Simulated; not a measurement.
**AsRu: a trial structure relaxed**

Aim: relax AsRu from this start, AuCd (B19) type (Pmma, No. 51), and see where it ends.

Method: DFT PBE, scalar-relativistic, plane waves, PAW.

## (1) Starting point

Symmetry: Pmma, No. 51, orthorhombic system. The conventional cell has a = 4.490 Å, b = 2.972 Å, c = 4.585 Å, α = 90.00°, β = 90.00°, γ = 90.00°. As (site symmetry mm2) is surrounded by 8 Ru at 2.73 to 2.75 Å and 4 As at 2.83 to 2.97 Å. Ru (site symmetry mm2) has 8 As at 2.73 to 2.75 Å and 4 Ru at 2.83 to 2.97 Å as nearest neighbours.

Structure file:

```cif
data_structure
_symmetry_space_group_name_H-M 'Pmma'
_symmetry_Int_Tables_number 51
_cell_length_a 4.4904
_cell_length_b 2.9716
_cell_length_c 4.5847
_cell_angle_alpha 90.000
_cell_angle_beta 90.000
_cell_angle_gamma 90.000
_cell_volume 61.18
loop_
_atom_site_label
_atom_site_type_symbol
_atom_site_symmetry_multiplicity
_atom_site_Wyckoff_symbol
_atom_site_fract_x
_atom_site_fract_y
_atom_site_fract_z
_atom_site_occupancy
As1 As 2 e 0.75000 0.00000 0.68700 1
Ru1 Ru 2 f 0.75000 0.50000 0.18800 1
```

## (2) A first look at the start

Input file input.yaml:

```yaml
crystal:
  lattice:
    - [4.4903722086, 0.0, 0.0]
    - [0.0, 2.9715698439, 0.0]
    - [0.0, 0.0, 4.5847077592]
  atoms:
    - { symbol: As, position: [0.75, 0.0, 0.687] }
    - { symbol: As, position: [0.25, 0.0, 0.313] }
    - { symbol: Ru, position: [0.75, 0.5, 0.188] }
    - { symbol: Ru, position: [0.25, 0.5, 0.812] }
basis:
  ecutwfc: 420
kpoints:
  mp_grid: { grid: [4, 6, 4] }
hamiltonian:
  xc: pbe
scf:
  occupations: { method: gaussian, width: 0.1 }
  lower_state_search: "off"
output:
  forces: true
  stress: true
  eigenvalues: true
```

On the command line:

```console
> dft run input.yaml --threads 1 --pin off --max-ram 2560MiB --backend cpu --events-out ev --progress --plain --runs-dir out
```

Log, cut to the lines that bear on the results:

```text
Warning: RAYON_NUM_THREADS=1 ignored (pool sized by the plan → 1); use --threads N
[...]
Pseudopotentials: kind: paw
Pseudopotential: As, paw, valence charge 15, recommended cutoff 420 eV (normal), As.paw
Pseudopotential: Ru, paw, valence charge 16, recommended cutoff 420 eV (normal), Ru.paw
Functional definition: PBE
[...]
Crystal: 4 atoms, lattice volume = 61.176 Å³
Basis set: ecut = 420 eV, 1189 PW (Γ), exchange–correlation on 64×40×64 points (8 copies of the dense FFT grid, shifted against one another)
Bands: 38, of which v1, the nominal top of the filled ones, is band 31 counted from 1 (30 counted from 0)
Symmetry: 8 space group operations
Space group: Pmma (ITA 51), of the structure as read, at distance tolerance 3.9e-5 Å
k-points: 36 of 96
[...]
SCF iter   1: F=—  HF=-21468.888247 eV  |F-HF|=—  |Δ(HF+E_count)|=         —  Δρ=1.13e-2  dr2=8.70e-2  ethr=1.77e-3  ⟨swp⟩=5.2  Hψ=4677  notcnv=0  defer=1
[...]
SCF iter   7: F=-21468.877216 eV  HF=-21468.877216 eV  |F-HF|=3.26e-8  |Δ(HF+E_count)|=   1.13e-8  Δρ=8.68e-6  dr2=5.92e-8  ethr=1.61e-10  ⟨swp⟩=7.5  Hψ=5659  notcnv=0
[...]
SCF converged after 7 iterations
Free energy (F): -21468.877216 eV
[...]
E sigma→0 (E₀):  -21468.867231 eV
Entropy (-TS):   -0.019970 eV (-4.993 meV/atom)
Fermi energy:    18.379835 eV
[...]
--- Forces (eV/Å), atoms counted from 1 ---
  atom   1  As     0.00000000     0.00000000     1.37832712
  atom   2  As     0.00000000     0.00000000    -1.37832712
  atom   3  Ru     0.00000000     0.00000000     1.02268120
  atom   4  Ru     0.00000000     0.00000000    -1.02268120
[...]
--- Stress (GPa, compression-positive) ---
       -5.440594       0.000000       0.000000
        0.000000      -3.196399       0.000000
        0.000000       0.000000      -7.983302
  P = ⅓ Tr σ = -5.5401 GPa (-55.401 kbar)
--- Band table (eV; the first three rows and the last of 36) ---
[...]
```

Wall time 3.1 s (1 thread of AMD EPYC 7R43 (Zen 3), shared host); peak memory 0.42 GiB.

Read-out: pressure -5.5 GPa, largest force 1.38 eV/Å, gap on this mesh none (metal). With stress or forces this large, a rough relaxation on a coarse mesh goes ahead of the careful one.

## (3) Coarse relaxation

input.yaml, as its differences from that of step 2:

```diff
@@ -23 +23,6 @@
   eigenvalues: true
+relax:
+  adjacent_minimum: "off"
+  f_tol: 0.04
+  max_steps: 70
+  cell: { stress_tol: 0.4 }
```

On the command line:

```console
> dft run input.yaml --threads 1 --pin off --max-ram 2560MiB --backend cpu --events-out ev --progress --plain --runs-dir out
```

Log:

```text
Warning: RAYON_NUM_THREADS=1 ignored (pool sized by the plan → 1); use --threads N
Engine: dft, x86_64-unknown-linux-gnu
[... 4 set-up lines as earlier in the session ...]
  parameter kappa = 0.804
  parameter beta = 0.06672455060314922
  exchange = pbe_x(kappa = kappa, mu = beta*pi^2/3)
  correlation = pbe_c(beta = beta)
Crystal: 4 atoms, lattice volume = 61.176 Å³
Basis set: ecut = 420 eV, 1189 PW (Γ), exchange–correlation on 64×40×64 points (8 copies of the dense FFT grid, shifted against one another)
Bands: 38, of which v1, the nominal top of the filled ones, is band 31 counted from 1 (30 counted from 0)
[... 2 set-up lines as earlier in the session ...]
k-points: 36 of 96
Non-local potential: As, projectors of the file, l = 0: 2, l = 1: 2, l = 2: 3, l = 3: 1
Non-local potential: Ru, projectors of the file, l = 0: 3, l = 1: 2, l = 2: 2, l = 3: 1
PAW form: soft (Blöchl's): semilocal exchange-correlation on the pseudo side does not see the compensation charge
PAW one-centre angular grid: As, 590 points (default); XC on 64 Gauss nodes
PAW one-centre angular grid: Ru, 590 points (default); XC on 64 Gauss nodes
Initial density: superposition of atomic densities (neutral atoms: chi_scale 0, normalization atom), corrected by the library's trained network
Initial wavefunctions: pseudopotential atomic-orbital guess
Functional: x = pbe(κ = 0.804, μ = 0.2195149727645171), c = pbe(β = 0.06672455060314922)
SCF iter   1: F=—  HF=-21468.888247 eV  |F-HF|=—  |Δ(HF+E_count)|=         —  Δρ=1.13e-2  dr2=8.70e-2  ethr=1.77e-3  ⟨swp⟩=5.2  Hψ=4677  notcnv=0  defer=1
preconditioner: auto → Kerker (q_TF=auto, 2.734 Å⁻¹)  [metal: Δε(μ)=0.045 eV  Ē_g=7.453 eV  σ=0.100 eV  W_gap=0.24  n_scr=18 (ndim 8)  ℏωp=24.2 eV  f_vac=0.000  D(μ)=3.72/eV (n_scr^D=38)]
SCF iter   2: F=—  HF=-21468.880242 eV  |F-HF|=—  |Δ(HF+E_count)|=   8.01e-3  Δρ=5.54e-3  dr2=2.41e-2  ethr=1.40e-4  ⟨swp⟩=1.0  Hψ=1656  notcnv=0  defer=2
SCF iter   3: F=—  HF=-21468.877253 eV  |F-HF|=—  |Δ(HF+E_count)|=   2.99e-3  Δρ=1.05e-3  dr2=7.26e-4  ethr=3.89e-5  ⟨swp⟩=2.0  Hψ=1536  notcnv=0  defer=2
SCF iter   4: F=—  HF=-21468.877177 eV  |F-HF|=—  |Δ(HF+E_count)|=   7.60e-5  Δρ=2.29e-4  dr2=2.73e-5  ethr=1.17e-6  ⟨swp⟩=2.0  Hψ=2180  notcnv=0  defer=2
SCF iter   5: F=—  HF=-21468.877128 eV  |F-HF|=—  |Δ(HF+E_count)|=   4.90e-5  Δρ=1.44e-4  dr2=8.68e-6  ethr=4.41e-8  ⟨swp⟩=2.0  Hψ=2251  notcnv=0  defer=2
SCF iter   6: F=—  HF=-21468.877216 eV  |F-HF|=—  |Δ(HF+E_count)|=   8.80e-5  Δρ=3.31e-5  dr2=4.38e-7  ethr=1.40e-8  ⟨swp⟩=2.2  Hψ=1947  notcnv=0  defer=2
SCF iter   7: F=-21468.877216 eV  HF=-21468.877216 eV  |F-HF|=3.26e-8  |Δ(HF+E_count)|=   1.13e-8  Δρ=8.68e-6  dr2=5.92e-8  ethr=1.61e-10  ⟨swp⟩=7.5  Hψ=5659  notcnv=0
SCF 1 converged in 7 iterations: F = -21468.877216 eV  dr2 = 5.92e-8
relax step   1: F+E_penalty+E_count = -21468.87721569 eV  Δ(F+E_penalty+E_count) = +0.000e0 eV  max|allowed force component| = 1.378e0 eV/Å  Δτ_max = 0.0000 Å  P = -5.540 GPa  Ω = 61.176 Å³  (7 SCF iters, dr2 threshold 1.00e-7 eV, accepted)
Crystal: 4 atoms, lattice volume = 58.678 Å³
Basis set: ecut = 420 eV, 1145 PW (Γ), exchange–correlation on 64×40×64 points (8 copies of the dense FFT grid, shifted against one another)
Initial density: handed on by an earlier stage of this run
Initial wavefunctions: those handed on with the density
iter 1 solved again at ethr=4.23e-4 eV; its pass at ethr=3.10e-3 eV (dr2=2.63e-1 eV) is discarded
SCF iter   1: F=—  HF=-21469.553549 eV  |F-HF|=—  |Δ(HF+E_count)|=         —  Δρ=2.26e-2  dr2=2.63e-1  ethr=4.23e-4  ⟨swp⟩=1.0  Hψ=7167  notcnv=0
preconditioner: auto → Kerker (q_TF=auto, 2.753 Å⁻¹)  [metal: Δε(μ)=0.043 eV  Ē_g=7.874 eV  σ=0.100 eV  W_gap=0.24  n_scr=18 (ndim 8)  ℏωp=24.7 eV  f_vac=0.000  D(μ)=2.37/eV (n_scr^D=18)]
SCF iter   2: F=—  HF=-21469.512419 eV  |F-HF|=—  |Δ(HF+E_count)|=   4.11e-2  Δρ=1.25e-2  dr2=8.17e-2  ethr=4.23e-4  ⟨swp⟩=1.9  Hψ=1471  notcnv=0
SCF iter   3: F=—  HF=-21469.495032 eV  |F-HF|=—  |Δ(HF+E_count)|=   1.74e-2  Δρ=2.11e-3  dr2=2.57e-3  ethr=1.32e-4  ⟨swp⟩=2.0  Hψ=1830  notcnv=0
SCF iter   4: F=—  HF=-21469.494848 eV  |F-HF|=—  |Δ(HF+E_count)|=   1.84e-4  Δρ=5.07e-4  dr2=2.46e-4  ethr=4.14e-6  ⟨swp⟩=2.0  Hψ=2139  notcnv=0
SCF iter   5: F=—  HF=-21469.494529 eV  |F-HF|=—  |Δ(HF+E_count)|=   3.20e-4  Δρ=2.90e-4  dr2=7.43e-5  ethr=3.97e-7  ⟨swp⟩=2.0  Hψ=2187  notcnv=0
SCF iter   6: F=—  HF=-21469.494523 eV  |F-HF|=—  |Δ(HF+E_count)|=   5.42e-6  Δρ=6.65e-5  dr2=4.41e-6  ethr=1.20e-7  ⟨swp⟩=2.0  Hψ=1729  notcnv=0
SCF iter   7: F=-21469.494522 eV  HF=-21469.494523 eV  |F-HF|=9.49e-8  |Δ(HF+E_count)|=   8.54e-7  Δρ=2.13e-5  dr2=2.00e-7  ethr=6.45e-10  ⟨swp⟩=3.2  Hψ=5495  notcnv=0
SCF 2 converged in 7 iterations: F = -21469.494522 eV  dr2 = 2.00e-7
relax step   2: F+E_penalty+E_count = -21469.49452248 eV  Δ(F+E_penalty+E_count) = -6.173e-1 eV  max|allowed force component| = 4.286e-1 eV/Å  Δτ_max = 0.1983 Å  P = -0.681 GPa  Ω = 58.678 Å³  energy of the carried Pulay correction = +7.065e-4 eV  (7 SCF iters, dr2 threshold 4.00e-7 eV, accepted)
Crystal: 4 atoms, lattice volume = 58.282 Å³
Basis set: ecut = 420 eV, 1155 PW (Γ), exchange–correlation on 64×40×64 points (8 copies of the dense FFT grid, shifted against one another)
iter 1 solved again at ethr=2.34e-5 eV; its pass at ethr=3.10e-3 eV (dr2=1.45e-2 eV) is discarded
SCF iter   1: F=—  HF=-21469.537786 eV  |F-HF|=—  |Δ(HF+E_count)|=         —  Δρ=6.26e-3  dr2=1.46e-2  ethr=2.34e-5  ⟨swp⟩=2.1  Hψ=7102  notcnv=0
preconditioner: auto → Kerker (q_TF=auto, 2.757 Å⁻¹)  [metal: Δε(μ)=0.044 eV  Ē_g=7.936 eV  σ=0.100 eV  W_gap=0.24  n_scr=18 (ndim 8)  ℏωp=24.8 eV  f_vac=0.000  D(μ)=4.12/eV (n_scr^D=46)]
SCF iter   2: F=—  HF=-21469.535484 eV  |F-HF|=—  |Δ(HF+E_count)|=   2.30e-3  Δρ=3.67e-3  dr2=5.58e-3  ethr=2.34e-5  ⟨swp⟩=1.0  Hψ=1368  notcnv=0
SCF iter   3: F=—  HF=-21469.534204 eV  |F-HF|=—  |Δ(HF+E_count)|=   1.28e-3  Δρ=5.69e-4  dr2=1.19e-4  ethr=9.00e-6  ⟨swp⟩=2.0  Hψ=1796  notcnv=0
SCF iter   4: F=—  HF=-21469.534120 eV  |F-HF|=—  |Δ(HF+E_count)|=   8.38e-5  Δρ=1.40e-4  dr2=1.31e-5  ethr=1.92e-7  ⟨swp⟩=2.0  Hψ=2288  notcnv=0
SCF iter   5: F=—  HF=-21469.534104 eV  |F-HF|=—  |Δ(HF+E_count)|=   1.64e-5  Δρ=8.31e-5  dr2=3.67e-6  ethr=2.11e-8  ⟨swp⟩=2.0  Hψ=2144  notcnv=0
SCF iter   6: F=—  HF=-21469.534104 eV  |F-HF|=—  |Δ(HF+E_count)|=   3.32e-7  Δρ=2.64e-5  dr2=4.40e-7  ethr=5.92e-9  ⟨swp⟩=2.1  Hψ=1892  notcnv=0
SCF iter   7: F=-21469.534104 eV  HF=-21469.534104 eV  |F-HF|=6.46e-9  |Δ(HF+E_count)|=   8.88e-8  Δρ=6.07e-6  dr2=1.51e-8  ethr=6.45e-10  ⟨swp⟩=4.2  Hψ=4920  notcnv=0
SCF 3 converged in 7 iterations: F = -21469.534104 eV  dr2 = 1.51e-8
relax step   3: F+E_penalty+E_count = -21469.53410364 eV  Δ(F+E_penalty+E_count) = -3.958e-2 eV  max|allowed force component| = 9.501e-2 eV/Å  Δτ_max = 0.0654 Å  P = +0.764 GPa  Ω = 58.282 Å³  energy of the carried Pulay correction = +8.212e-4 eV  (7 SCF iters, dr2 threshold 4.00e-7 eV, accepted)
[... 12 lines left out ...]
relax step   4: F+E_penalty+E_count = -21469.53600958 eV  Δ(F+E_penalty+E_count) = -1.906e-3 eV  max|allowed force component| = 5.266e-2 eV/Å  Δτ_max = 0.0160 Å  P = -0.654 GPa  Ω = 58.744 Å³  energy of the carried Pulay correction = +6.873e-4 eV  (6 SCF iters, dr2 threshold 4.00e-7 eV, accepted)
[... 12 lines left out ...]
relax step   5: F+E_penalty+E_count = -21469.53679592 eV  Δ(F+E_penalty+E_count) = -7.863e-4 eV  max|allowed force component| = 3.101e-2 eV/Å  Δτ_max = 0.0038 Å  P = -0.023 GPa  Ω = 58.548 Å³  energy of the carried Pulay correction = +7.439e-4 eV  (6 SCF iters, dr2 threshold 4.00e-7 eV, accepted)
[... 10 lines left out ...]
relax step   6: F+E_penalty+E_count = -21469.53693034 eV  Δ(F+E_penalty+E_count) = -1.344e-4 eV  max|allowed force component| = 1.039e-2 eV/Å  Δτ_max = 0.0037 Å  P = +0.034 GPa  Ω = 58.535 Å³  energy of the carried Pulay correction = +7.476e-4 eV  (6 SCF iters, accepted)
[... 10 lines left out ...]
relax step   7: F+E_penalty+E_count = -21469.53695715 eV  Δ(F+E_penalty+E_count) = -2.681e-5 eV  max|allowed force component| = 1.751e-3 eV/Å  Δτ_max = 0.0017 Å  P = +0.028 GPa  Ω = 58.544 Å³  energy of the carried Pulay correction = +7.451e-4 eV  (6 SCF iters, accepted)
Basis set: ecut = 420 eV, 1155 PW (Γ), exchange–correlation on 60×48×60 points (8 copies of the dense FFT grid, shifted against one another)
Initial wavefunctions: pseudopotential atomic-orbital guess (no wavefunctions were taken with the density)
iter 1 solved again at ethr=2.37e-8 eV; its pass at ethr=3.10e-3 eV (dr2=1.47e-5 eV) is discarded
SCF iter   1: F=—  HF=-21469.536098 eV  |F-HF|=—  |Δ(HF+E_count)|=         —  Δρ=1.36e-4  dr2=1.71e-6  ethr=2.37e-8  ⟨swp⟩=3.0  Hψ=8537  notcnv=0
preconditioner: auto → Kerker (q_TF=auto, 2.755 Å⁻¹)  [metal: Δε(μ)=0.031 eV  Ē_g=7.905 eV  σ=0.100 eV  W_gap=0.17  n_scr=18 (ndim 8)  ℏωp=24.7 eV  f_vac=0.000  D(μ)=3.75/eV (n_scr^D=38)]
SCF iter   2: F=—  HF=-21469.536075 eV  |F-HF|=—  |Δ(HF+E_count)|=   2.33e-5  Δρ=6.80e-5  dr2=4.03e-7  ethr=2.76e-9  ⟨swp⟩=3.0  Hψ=2844  notcnv=0
SCF iter   3: F=—  HF=-21469.536075 eV  |F-HF|=—  |Δ(HF+E_count)|=   3.96e-7  Δρ=1.68e-5  dr2=3.22e-8  ethr=6.49e-10  ⟨swp⟩=2.0  Hψ=2463  notcnv=0
SCF iter   4: F=—  HF=-21469.536075 eV  |F-HF|=—  |Δ(HF+E_count)|=   2.36e-8  Δρ=3.08e-6  dr2=2.75e-9  ethr=5.20e-11  ⟨swp⟩=2.0  Hψ=2347  notcnv=0
iter 5 did not close the SCF: its close was put off for the readings that it lacked (scf_convergence_deferred on its scf_iter line)
SCF iter   5: F=-21469.536075 eV  HF=-21469.536075 eV  |F-HF|=6.91e-11  |Δ(HF+E_count)|=  5.86e-10  Δρ=6.72e-7  dr2=1.57e-10  ethr=4.43e-12  ⟨swp⟩=2.1  Hψ=2106  notcnv=0
SCF iter   6: F=-21469.536075 eV  HF=-21469.536075 eV  |F-HF|=3.64e-12  |Δ(HF+E_count)|=  1.46e-11  Δρ=1.02e-7  dr2=3.99e-12  ethr=1.00e-12  ⟨swp⟩=2.0  Hψ=3981  notcnv=0
SCF 8 converged in 6 iterations: F = -21469.536075 eV  dr2 = 3.99e-12
relax step   8: F+E_penalty+E_count = -21469.53607493 eV  Δ(F+E_penalty+E_count) = +8.822e-4 eV  max|allowed force component| = 1.704e-3 eV/Å  Δτ_max = 0.0000 Å  P = +0.041 GPa  Ω = 58.544 Å³  stress off target by 5.80e-2 GPa  SCF on the basis re-selected at this cell (its energy is not comparable with the rows above)  (6 SCF iters)
basis re-selected at this cell: Δ(F+E_penalty+E_count) = +8.822e-4 eV, ΔP = +0.013 GPa vs the last step (what re-selecting the basis moved, of the pressure what is left beyond the Pulay correction that the steps carried, after the strain that the cell walked since its last selection, with what the two solves' SCF thresholds leave and, on support functions, any second-order correction that the steps lacked; it is no measure of the basis error at this ecutwfc). The dense FFT grid was sized anew with the basis: this SCF ran on 30×24×30 points, the steps before it on 32×20×32, so part of this shift can come from that change (see relax.cell in the input reference). This SCF's stress stands 5.80e-2 GPa from its target on what of the cell is left free (relax.cell.stress_tol is 4.00e-1 GPa) and its largest allowed force component is 1.70e-3 eV/Å (relax.f_tol is 4.00e-2 eV/Å): within both
SCF converged after 6 iterations
Free energy (F): -21469.536075 eV
Harris-Foulkes:  -21469.536075 eV  (|F-HF|=3.64e-12)
Internal energy: -21469.517343 eV  (E = F + TS)
E sigma→0 (E₀):  -21469.526709 eV
Entropy (-TS):   -0.018732 eV (-4.683 meV/atom)
Fermi energy:    19.692868 eV
--- Per-component energies (eV) ---
  E_band       = -435.462233
  E_kinetic    = 1241.384611
  E_local      = -5110.818539  (includes V_loc(G=0)·N_el)
  E_nonlocal   = -647.965889
  E_hartree    = 2353.257459
  E_xc         = -541.206915
  E_vxc        = -639.374057  (∫ρ·V_xc dr)
  E_paw        = -10595.830080  (= ΣΔE_a)
  E_vpaw       = 14.796944  (= ΣTr[D̂ρ^β])
  E_aug_tail   = -0.000337  (compensation charges beyond the density's cutoff)
  E_ewald      = -8168.337653
  E_smearing   = -0.018732  (= −TS)
  E_closure    = 0.000000  (closes the sum)
  Σ components = -21469.536075   (vs F -21469.536075, Δ=0.00e0)
--- Forces (eV/Å), atoms counted from 1 ---
  atom   1  As     0.00000000     0.00000000     0.00170362
  atom   2  As     0.00000000     0.00000000    -0.00170362
  atom   3  Ru     0.00000000     0.00000000    -0.00063234
  atom   4  Ru     0.00000000     0.00000000     0.00063234
  max |Σ_I F_I| component: 1.08e-19 eV/Å
--- Stress (GPa, compression-positive) ---
        0.027415       0.000000       0.000000
        0.000000       0.036273       0.000000
        0.000000       0.000000       0.057952
  P = ⅓ Tr σ = 0.0405 GPa (0.405 kbar)
--- Band table (eV; the first three rows and the last of 36) ---
  k-point 0: bands = ["-53.1688", "-53.1479", "-23.2718", "-23.2643", "-23.1374", "-23.1368", "-23.1307", "-23.1046", "-16.7110", "-16.6984", "-16.6957", "-16.6905", "-16.6882", "-16.6857", "-16.6839", "-16.6791", "-16.6744", "-16.6577", "4.9467", "7.9158", "14.3613", "14.4526", "15.4526", "15.4588", "15.7656", "17.6682", "17.6770", "18.6463", "18.7127", "18.7678", "19.2433", "19.7007", "20.0739", "20.4301", "20.4504", "22.8275", "23.1551", "25.2786"]
  k-point 1: bands = ["-53.1664", "-53.1502", "-23.2567", "-23.2501", "-23.1566", "-23.1521", "-23.1280", "-23.1080", "-16.7090", "-16.7000", "-16.6900", "-16.6883", "-16.6851", "-16.6847", "-16.6836", "-16.6800", "-16.6752", "-16.6631", "5.3954", "7.6091", "13.5794", "14.5795", "15.2796", "15.3277", "16.4334", "17.1348", "17.4272", "17.8013", "17.8793", "18.6099", "19.2372", "20.0575", "20.3361", "20.5588", "21.8824", "23.4668", "24.0623", "27.2447"]
  k-point 2: bands = ["-53.1632", "-53.1534", "-23.2348", "-23.2244", "-23.1872", "-23.1744", "-23.1239", "-23.1130", "-16.7045", "-16.7040", "-16.6850", "-16.6845", "-16.6825", "-16.6822", "-16.6791", "-16.6788", "-16.6774", "-16.6754", "6.5259", "6.5412", "13.9132", "14.2476", "14.8644", "14.9521", "16.4978", "16.6624", "17.3065", "17.3080", "18.0335", "18.3530", "19.2288", "20.1876", "20.2413", "20.7122", "23.4720", "23.7288", "26.6974", "27.3064"]
  k-point 35: bands = ["-53.1454", "-53.1454", "-23.2912", "-23.2912", "-23.2643", "-23.2643", "-23.1075", "-23.1075", "-16.6989", "-16.6989", "-16.6898", "-16.6898", "-16.6857", "-16.6857", "-16.6807", "-16.6807", "-16.6628", "-16.6628", "8.1348", "8.1348", "14.3588", "14.3588", "14.5980", "14.5980", "15.8830", "15.8830", "17.4679", "17.4679", "17.5305", "17.5305", "19.7615", "19.7615", "19.9292", "19.9292", "22.4096", "22.4096", "23.4499", "23.4499"]
--- Relaxed structure (7 steps of the walk, 7 accepted, 1 SCFs on fresh bases) ---
  F+E_penalty+E_count = -21469.53607493 eV   max|allowed force component| = 1.704e-3 eV/Å   (the final SCF, on the basis selected at the relaxed cell)
  cell:  # Å, volume = 58.5439 Å³
    - [4.383591456937745, 0.0, 0.0]
    - [0.0, 3.0312180756706275, 0.0]
    - [0.0, 0.0, 4.405900913563295]
  atoms:
    - { symbol: As, position: [0.75, 0.0, 0.7470934269983736] }
    - { symbol: As, position: [0.25, 0.0, 0.25290657300162644] }
    - { symbol: Ru, position: [0.75, 0.5, 0.2315330169783198] }
    - { symbol: Ru, position: [0.25, 0.5, 0.7684669830216802] }
```

Wall time 25 s (1 thread of AMD EPYC 7R43 (Zen 3), shared host); peak memory 0.43 GiB.

The steps of the relaxation:

```csv
step,energy from step 1 (eV/cell),largest force component (eV/Å),pressure (GPa),volume (Å³)
1,0.0000,1.3783,-5.54,61.18
2,-0.6173,0.4286,-0.68,58.68
3,-0.6569,0.0950,0.76,58.28
4,-0.6588,0.0527,-0.65,58.74
5,-0.6596,0.0310,-0.02,58.55
6,-0.6597,0.0104,0.03,58.54
7,-0.6597,0.0018,0.03,58.54
8,-0.6589,0.0017,0.04,58.54
```

Step 1 is the start. Step 8 repeats the geometry before it on a plane-wave basis chosen anew for that cell, so its energy need not be comparable with the rows above.

|  | before | after | change |
| --- | --- | --- | --- |
| a (Å) | 4.490 | 4.384 | -2.4 % |
| b (Å) | 2.972 | 3.031 | +2.0 % |
| c (Å) | 4.585 | 4.406 | -3.9 % |
| volume (Å³/atom) | 15.29 | 14.64 | -4.3 % |
| shortest distance (Å) | 2.728 | 2.618 | -4.0 % |
| space group (0.01 Å) | Pmma | Pmma | same |

Forces and stress were held to the start's 8 operations: a distortion of lower symmetry was not tested.

(Part 1 of 2 ends here.)
